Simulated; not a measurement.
# CH4FNSSi: two geometries relaxed, part 2 of 2

Are the two ends of the inversion of the pyramid at N1 separate minima, and which lies lower? Each is relaxed from a guess. SMILES of the start: N[SiH]1SC1F.

RKS PBE0/def2-SVP. The steps go on from the part before.

**3. Relaxing end B**

The second end starts from a geometry with the move made by hand.

File input.yaml:

```yaml
crystal:
  periodic: [false, false, false]
  atoms:
    - { symbol: "N", position_ang: [-0.1962, 0.7469, 1.502] }
    - { symbol: Si, position_ang: [-0.6353, -0.3917, 0.3354] }
    - { symbol: S, position_ang: [1.3444, -0.7638, -0.489] }
    - { symbol: C, position_ang: [0.095, -0.2225, -1.3381] }
    - { symbol: F, position_ang: [0.1031, 1.0287, -1.9113] }
    - { symbol: H, position_ang: [-0.12037, 0.36003, 2.37153] }
    - { symbol: H, position_ang: [-0.9935, 1.43244, 1.59353] }
    - { symbol: H, position_ang: [-0.935, -1.6689, 0.9494] }
    - { symbol: H, position_ang: [-0.3692, -0.8844, -2.0454] }
basis:
  gaussian: { orbitals: def2-SVP }
hamiltonian:
  xc: pbe0
relax:
  f_tol: 0.015
  max_steps: 40
```

The run is started by

```
> dft run input.yaml --threads 2 --pin off --max-ram 3072MiB --backend cpu --events-out ev --progress --plain --runs-dir out
```

The log of the run:

```text
Warning: RAYON_NUM_THREADS=2 ignored (pool sized by the plan → 2); use --threads N
The last accepted step is kept in <dir> (removed where the run ends without a failure and the disk answers)
Engine: dft, x86_64-unknown-linux-gnu
Functional definition: PBE0
  parameter a = 0.25
  parameter kappa = 0.804
  parameter beta = 0.06672455060314922
  exchange = (1 - a)*pbe_x(kappa = kappa, mu = beta*pi^2/3) + a*exact_x
  correlation = pbe_c(beta = beta)
1024 factors; integrals over basis functions are off by at most 2.9e-4 eV
mean field evaluation 1: about -23991.6240 eV, gradient 5.5e1 eV
mean field evaluation 2: about -23982.1770 eV, gradient 8.2e1 eV
mean field evaluation 4: about -23998.0264 eV, gradient 3.6e0 eV
mean field evaluation 8: about -23998.0831 eV, gradient 4.2e-2 eV
mean field evaluation 16: about -23998.0831 eV, gradient 8.1e-5 eV
mean field -23998.08314910 eV, -881.9132892443 hartree, gradient 8.1e-5 eV, S^2 0.000000; 0 other end points of the search recorded, 0 dependent functions left out
the calculation of the forces begins
reference -23998.08317123 eV, -881.9132900575 hartree; 28, 28 occupied and 70, 70 virtual orbitals, 1024 factors
relax step   1: F+E_penalty+E_count = -23998.08314910 eV  Δ(F+E_penalty+E_count) = +0.000e0 eV  max|allowed force component| = 4.728e0 eV/Å  Δτ_max = 0.0000 Å  (26 SCF iters, accepted)
these checks for a lower state are left out or cut short: starts, cluster_reference, orbital_swaps, neighbouring_geometries, increment
1024 factors; integrals over basis functions are off by at most 4.2e-4 eV
mean field -23999.14756344 eV, -881.9524057498 hartree, gradient 7.4e-6 eV, S^2 0.000000; 0 other end points of the search recorded, 0 dependent functions left out
the calculation of the forces begins
reference -23999.14758600 eV, -881.9524065792 hartree; 28, 28 occupied and 70, 70 virtual orbitals, 1024 factors
relax step   2: F+E_penalty+E_count = -23999.14756344 eV  Δ(F+E_penalty+E_count) = -1.064e0 eV  max|allowed force component| = 3.377e0 eV/Å  Δτ_max = 0.1997 Å  (30 SCF iters, accepted)
these checks for a lower state are left out or cut short: starts, cluster_reference, orbital_swaps, neighbouring_geometries, increment
1024 factors; integrals over basis functions are off by at most 5.3e-4 eV
mean field -23999.55191886 eV, -881.9672655377 hartree, gradient 1.5e-5 eV, S^2 0.000000; 0 other end points of the search recorded, 0 dependent functions left out
the calculation of the forces begins
reference -23999.55194171 eV, -881.9672663772 hartree; 28, 28 occupied and 70, 70 virtual orbitals, 1024 factors
relax step   3: F+E_penalty+E_count = -23999.55191886 eV  Δ(F+E_penalty+E_count) = -4.044e-1 eV  max|allowed force component| = 1.321e0 eV/Å  Δτ_max = 0.1981 Å  (30 SCF iters, accepted)
these checks for a lower state are left out or cut short: starts, cluster_reference, orbital_swaps, neighbouring_geometries, increment
1024 factors; integrals over basis functions are off by at most 5.3e-4 eV
mean field evaluation 32: about -23999.6374 eV, gradient 6.4e-2 eV
mean field -23999.65823849 eV, -881.9711727121 hartree, gradient 1.5e-5 eV, S^2 0.000000; 0 other end points of the search recorded, 0 dependent functions left out
the calculation of the forces begins
reference -23999.65826138 eV, -881.9711735530 hartree; 28, 28 occupied and 70, 70 virtual orbitals, 1024 factors
relax step   4: F+E_penalty+E_count = -23999.65823849 eV  Δ(F+E_penalty+E_count) = -1.063e-1 eV  max|allowed force component| = 8.362e-1 eV/Å  Δτ_max = 0.0528 Å  (29 SCF iters, accepted)
these checks for a lower state are left out or cut short: starts, cluster_reference, orbital_swaps, neighbouring_geometries, increment
1024 factors; integrals over basis functions are off by at most 5.6e-4 eV
mean field -23999.67246101 eV, -881.9716953799 hartree, gradient 1.7e-5 eV, S^2 0.000000; 0 other end points of the search recorded, 0 dependent functions left out
the calculation of the forces begins
reference -23999.67248366 eV, -881.9716962123 hartree; 28, 28 occupied and 70, 70 virtual orbitals, 1024 factors
relax step   5: F+E_penalty+E_count = -23999.67246101 eV  Δ(F+E_penalty+E_count) = -1.422e-2 eV  max|allowed force component| = 5.602e-1 eV/Å  Δτ_max = 0.1937 Å  (29 SCF iters, accepted)
these checks for a lower state are left out or cut short: starts, cluster_reference, orbital_swaps, neighbouring_geometries, increment
1024 factors; integrals over basis functions are off by at most 5.5e-4 eV
mean field -23999.69215226 eV, -881.9724190198 hartree, gradient 2.3e-5 eV, S^2 0.000000; 0 other end points of the search recorded, 0 dependent functions left out
the calculation of the forces begins
reference -23999.69217497 eV, -881.9724198546 hartree; 28, 28 occupied and 70, 70 virtual orbitals, 1024 factors
relax step   6: F+E_penalty+E_count = -23999.69215226 eV  Δ(F+E_penalty+E_count) = -1.969e-2 eV  max|allowed force component| = 3.019e-1 eV/Å  Δτ_max = 0.1998 Å  (29 SCF iters, accepted)
these checks for a lower state are left out or cut short: starts, cluster_reference, orbital_swaps, neighbouring_geometries, increment
1024 factors; integrals over basis functions are off by at most 5.4e-4 eV
mean field -23999.72126529 eV, -881.9734889041 hartree, gradient 1.5e-5 eV, S^2 0.000000; 0 other end points of the search recorded, 0 dependent functions left out
the calculation of the forces begins
reference -23999.72128798 eV, -881.9734897379 hartree; 28, 28 occupied and 70, 70 virtual orbitals, 1024 factors
relax step   7: F+E_penalty+E_count = -23999.72126529 eV  Δ(F+E_penalty+E_count) = -2.911e-2 eV  max|allowed force component| = 1.579e-1 eV/Å  Δτ_max = 0.0994 Å  (28 SCF iters, accepted)
these checks for a lower state are left out or cut short: starts, cluster_reference, orbital_swaps, neighbouring_geometries, increment
1024 factors; integrals over basis functions are off by at most 5.5e-4 eV
mean field evaluation 64: about -23999.7495 eV, gradient 7.4e-6 eV
mean field -23999.74949051 eV, -881.9745261617 hartree, gradient 7.2e-6 eV, S^2 0.000000; 0 other end points of the search recorded, 0 dependent functions left out
the calculation of the forces begins
reference -23999.74951318 eV, -881.9745269948 hartree; 28, 28 occupied and 70, 70 virtual orbitals, 1024 factors
relax step   8: F+E_penalty+E_count = -23999.74949051 eV  Δ(F+E_penalty+E_count) = -2.823e-2 eV  max|allowed force component| = 1.514e-1 eV/Å  Δτ_max = 0.1768 Å  (29 SCF iters, accepted)
these checks for a lower state are left out or cut short: starts, cluster_reference, orbital_swaps, neighbouring_geometries, increment
1024 factors; integrals over basis functions are off by at most 5.9e-4 eV
mean field -23999.77030242 eV, -881.9752909852 hartree, gradient 2.6e-5 eV, S^2 0.000000; 0 other end points of the search recorded, 0 dependent functions left out
the calculation of the forces begins
reference -23999.77032513 eV, -881.9752918198 hartree; 28, 28 occupied and 70, 70 virtual orbitals, 1024 factors
relax step   9: F+E_penalty+E_count = -23999.77030242 eV  Δ(F+E_penalty+E_count) = -2.081e-2 eV  max|allowed force component| = 6.346e-1 eV/Å  Δτ_max = 0.1126 Å  (29 SCF iters, accepted)
these checks for a lower state are left out or cut short: starts, cluster_reference, orbital_swaps, neighbouring_geometries, increment
1025 factors; integrals over basis functions are off by at most 6.3e-4 eV
mean field -23999.76417447 eV, -881.9750657873 hartree, gradient 1.5e-5 eV, S^2 0.000000; 0 other end points of the search recorded, 0 dependent functions left out
the calculation of the forces begins
reference -23999.76419720 eV, -881.9750666226 hartree; 28, 28 occupied and 70, 70 virtual orbitals, 1025 factors
relax step  10: F+E_penalty+E_count = -23999.76417447 eV  Δ(F+E_penalty+E_count) = +6.128e-3 eV  max|allowed force component| = 2.135e0 eV/Å  Δτ_max = 0.1951 Å  (29 SCF iters, rejected (line search))
these checks for a lower state are left out or cut short: starts, cluster_reference, orbital_swaps, neighbouring_geometries, increment
1024 factors; integrals over basis functions are off by at most 5.9e-4 eV
mean field -23999.80290117 eV, -881.9764889675 hartree, gradient 1.1e-5 eV, S^2 0.000000; 0 other end points of the search recorded, 0 dependent functions left out
the calculation of the forces begins
reference -23999.80292379 eV, -881.9764897985 hartree; 28, 28 occupied and 70, 70 virtual orbitals, 1024 factors
relax step  11: F+E_penalty+E_count = -23999.80290117 eV  Δ(F+E_penalty+E_count) = -3.260e-2 eV  max|allowed force component| = 6.598e-1 eV/Å  Δτ_max = 0.0976 Å  (30 SCF iters, accepted)
these checks for a lower state are left out or cut short: starts, cluster_reference, orbital_swaps, neighbouring_geometries, increment
1024 factors; integrals over basis functions are off by at most 5.8e-4 eV
mean field -23999.82960205 eV, -881.9774702066 hartree, gradient 1.7e-5 eV, S^2 0.000000; 0 other end points of the search recorded, 0 dependent functions left out
the calculation of the forces begins
reference -23999.82962465 eV, -881.9774710371 hartree; 28, 28 occupied and 70, 70 virtual orbitals, 1024 factors
relax step  12: F+E_penalty+E_count = -23999.82960205 eV  Δ(F+E_penalty+E_count) = -2.670e-2 eV  max|allowed force component| = 6.195e-1 eV/Å  Δτ_max = 0.0986 Å  (29 SCF iters, accepted)
these checks for a lower state are left out or cut short: starts, cluster_reference, orbital_swaps, neighbouring_geometries, increment
1025 factors; integrals over basis functions are off by at most 6.2e-4 eV
mean field evaluation 96: about -23999.8543 eV, gradient 1.7e-1 eV
mean field -23999.85449806 eV, -881.9783851181 hartree, gradient 1.1e-5 eV, S^2 0.000000; 0 other end points of the search recorded, 0 dependent functions left out
the calculation of the forces begins
reference -23999.85452055 eV, -881.9783859446 hartree; 28, 28 occupied and 70, 70 virtual orbitals, 1025 factors
```

**4. The log goes on: end point B relaxed**

The log, continued:

```text
relax step  13: F+E_penalty+E_count = -23999.85449806 eV  Δ(F+E_penalty+E_count) = -2.490e-2 eV  max|allowed force component| = 3.746e-1 eV/Å  Δτ_max = 0.1500 Å  (29 SCF iters, accepted)
these checks for a lower state are left out or cut short: starts, cluster_reference, orbital_swaps, neighbouring_geometries, increment
1025 factors; integrals over basis functions are off by at most 6.2e-4 eV
mean field -23999.86322672 eV, -881.9787058905 hartree, gradient 9.4e-6 eV, S^2 0.000000; 0 other end points of the search recorded, 0 dependent functions left out
the calculation of the forces begins
reference -23999.86324916 eV, -881.9787067151 hartree; 28, 28 occupied and 70, 70 virtual orbitals, 1025 factors
relax step  14: F+E_penalty+E_count = -23999.86322672 eV  Δ(F+E_penalty+E_count) = -8.729e-3 eV  max|allowed force component| = 1.988e-1 eV/Å  Δτ_max = 0.0547 Å  (29 SCF iters, accepted)
these checks for a lower state are left out or cut short: starts, cluster_reference, orbital_swaps, neighbouring_geometries, increment
1025 factors; integrals over basis functions are off by at most 6.5e-4 eV
mean field -23999.87253693 eV, -881.9790480343 hartree, gradient 1.4e-5 eV, S^2 0.000000; 0 other end points of the search recorded, 0 dependent functions left out
the calculation of the forces begins
reference -23999.87255936 eV, -881.9790488584 hartree; 28, 28 occupied and 70, 70 virtual orbitals, 1025 factors
relax step  15: F+E_penalty+E_count = -23999.87253693 eV  Δ(F+E_penalty+E_count) = -9.310e-3 eV  max|allowed force component| = 2.229e-1 eV/Å  Δτ_max = 0.0967 Å  (29 SCF iters, accepted)
these checks for a lower state are left out or cut short: starts, cluster_reference, orbital_swaps, neighbouring_geometries, increment
1024 factors; integrals over basis functions are off by at most 6.2e-4 eV
mean field -23999.86625935 eV, -881.9788173373 hartree, gradient 1.5e-5 eV, S^2 0.000000; 0 other end points of the search recorded, 0 dependent functions left out
the calculation of the forces begins
reference -23999.86628164 eV, -881.9788181567 hartree; 28, 28 occupied and 70, 70 virtual orbitals, 1024 factors
relax step  16: F+E_penalty+E_count = -23999.86625935 eV  Δ(F+E_penalty+E_count) = +6.278e-3 eV  max|allowed force component| = 4.635e-1 eV/Å  Δτ_max = 0.1721 Å  (28 SCF iters, rejected (line search))
these checks for a lower state are left out or cut short: starts, cluster_reference, orbital_swaps, neighbouring_geometries, increment
1025 factors; integrals over basis functions are off by at most 6.3e-4 eV
mean field evaluation 128: about -23999.8774 eV, gradient 1.0e-5 eV
mean field -23999.87740052 eV, -881.9792267680 hartree, gradient 1.0e-5 eV, S^2 0.000000; 0 other end points of the search recorded, 0 dependent functions left out
the calculation of the forces begins
reference -23999.87742285 eV, -881.9792275887 hartree; 28, 28 occupied and 70, 70 virtual orbitals, 1025 factors
relax step  17: F+E_penalty+E_count = -23999.87740052 eV  Δ(F+E_penalty+E_count) = -4.864e-3 eV  max|allowed force component| = 4.714e-2 eV/Å  Δτ_max = 0.0840 Å  (29 SCF iters, accepted)
these checks for a lower state are left out or cut short: starts, cluster_reference, orbital_swaps, neighbouring_geometries, increment
1024 factors; integrals over basis functions are off by at most 6.2e-4 eV
mean field -23999.87817555 eV, -881.9792552497 hartree, gradient 9.7e-6 eV, S^2 0.000000; 0 other end points of the search recorded, 0 dependent functions left out
the calculation of the forces begins
reference -23999.87819784 eV, -881.9792560688 hartree; 28, 28 occupied and 70, 70 virtual orbitals, 1024 factors
relax step  18: F+E_penalty+E_count = -23999.87817555 eV  Δ(F+E_penalty+E_count) = -7.750e-4 eV  max|allowed force component| = 4.545e-2 eV/Å  Δτ_max = 0.0465 Å  (29 SCF iters, accepted)
these checks for a lower state are left out or cut short: starts, cluster_reference, orbital_swaps, neighbouring_geometries, increment
1024 factors; integrals over basis functions are off by at most 6.1e-4 eV
mean field -23999.87838169 eV, -881.9792628254 hartree, gradient 9.7e-6 eV, S^2 0.000000; 0 other end points of the search recorded, 0 dependent functions left out
the calculation of the forces begins
reference -23999.87840395 eV, -881.9792636433 hartree; 28, 28 occupied and 70, 70 virtual orbitals, 1024 factors
relax step  19: F+E_penalty+E_count = -23999.87838169 eV  Δ(F+E_penalty+E_count) = -2.061e-4 eV  max|allowed force component| = 2.350e-2 eV/Å  Δτ_max = 0.0204 Å  (30 SCF iters, accepted)
these checks for a lower state are left out or cut short: starts, cluster_reference, orbital_swaps, neighbouring_geometries, increment
1024 factors; integrals over basis functions are off by at most 6.1e-4 eV
mean field -23999.87842115 eV, -881.9792642754 hartree, gradient 1.1e-5 eV, S^2 0.000000; 0 other end points of the search recorded, 0 dependent functions left out
the calculation of the forces begins
reference -23999.87844340 eV, -881.9792650931 hartree; 28, 28 occupied and 70, 70 virtual orbitals, 1024 factors
relax step  20: F+E_penalty+E_count = -23999.87842115 eV  Δ(F+E_penalty+E_count) = -3.946e-5 eV  max|allowed force component| = 8.434e-3 eV/Å  Δτ_max = 0.0029 Å  (23 SCF iters, accepted)
1024 factors; integrals over basis functions are off by at most 6.1e-4 eV
mean field evaluation 160: about -23999.8784 eV, gradient 8.1e-3 eV
mean field -23999.87842115 eV, -881.9792642754 hartree, gradient 1.1e-5 eV, S^2 0.000000; 1 other end points of the search recorded, 0 dependent functions left out
the calculation of the forces begins
reference -23999.87844340 eV, -881.9792650931 hartree; 28, 28 occupied and 70, 70 virtual orbitals, 1024 factors
Total energy: -23999.87844340 eV, -881.9792650931 hartree
Atom 0 at    -0.574809     0.677457     1.535943 Å, force     0.000912    -0.007966    -0.003391 eV/Å
Atom 1 at    -0.265061    -0.621841     0.471892 Å, force     0.000067    -0.003567    -0.001993 eV/Å
Atom 2 at     1.516835    -0.844125    -0.659507 Å, force     0.002371     0.002073     0.001894 eV/Å
Atom 3 at    -0.098698    -0.201704    -1.324278 Å, force    -0.004996     0.001028    -0.005924 eV/Å
Atom 4 at    -0.088594     1.119761    -1.666529 Å, force     0.002795    -0.001277     0.001355 eV/Å
Atom 5 at    -0.510604     0.554490     2.540033 Å, force    -0.001346    -0.000148     0.008434 eV/Å
Atom 6 at    -0.304617     1.614331     1.254306 Å, force     0.001090     0.008091    -0.003155 eV/Å
Atom 7 at    -0.904499    -1.858925     0.978028 Å, force    -0.000419     0.001312     0.001759 eV/Å
Atom 8 at    -0.477021    -0.802674    -2.161828 Å, force    -0.000474     0.000455     0.001021 eV/Å
Dipole moment:    -0.281110    -0.019920     0.480481 e Å
```

It took 47 s on 2 threads of Intel Xeon Platinum 8375C at 2.90GHz (Ice Lake), shared host; peak memory 0.23 GiB.

Relaxation path:

```tsv
step	energy from step 1 (eV)	largest force component (eV/Å)
1	0.0000	4.7282
2	-1.0644	3.3773
3	-1.4688	1.3213
4	-1.5751	0.8362
5	-1.5893	0.5602
6	-1.6090	0.3019
7	-1.6381	0.1579
8	-1.6663	0.1514
9	-1.6872	0.6346
10x	-1.6810	2.1353
11	-1.7198	0.6598
12	-1.7465	0.6195
13	-1.7713	0.3746
14	-1.7801	0.1988
15	-1.7894	0.2229
16x	-1.7831	0.4635
17	-1.7943	0.0471
18	-1.7950	0.0454
19	-1.7952	0.0235
20	-1.7953	0.0084
```

Step 1 is the start. 2 steps were tried and not accepted (marked x).

After: Bond lengths: N1–Si2 1.708 Å, Si2–S3 2.122 Å, Si2–C4 1.852 Å, S3–C4 1.861 Å, C4–F5 1.365 Å, N1–H6 1.014 Å, N1–H7 1.015 Å, Si2–H8 1.482 Å, C4–H9 1.098 Å. Angles (14 of 16 angles, heavy atoms first): N1–Si2–S3 124.3°, N1–Si2–C4 116.6°, S3–Si2–C4 55.3°, Si2–S3–C4 54.9°, Si2–C4–S3 69.7°, Si2–C4–F5 117.6°, S3–C4–F5 114.7°, N1–Si2–H8 110.1°, S3–Si2–H8 117.2°, C4–Si2–H8 124.0°, Si2–N1–H6 120.9°, Si2–N1–H7 118.8°, Si2–C4–H9 125.8°, S3–C4–H9 112.5°.

**5. What came out**

This closing draws on all 2 parts.

| quantity | value |
| --- | --- |
| end A | 12 moves, 1.762 eV lower |
| end B | 17 moves, 1.795 eV lower |
| largest difference between the ends | 0.00 Å |
| end B relative to end A | +0.000 eV |

What this shows: The two relaxations end at one structure, within 0.00 Å: no second minimum was found from this start, which doesn't rule one out.
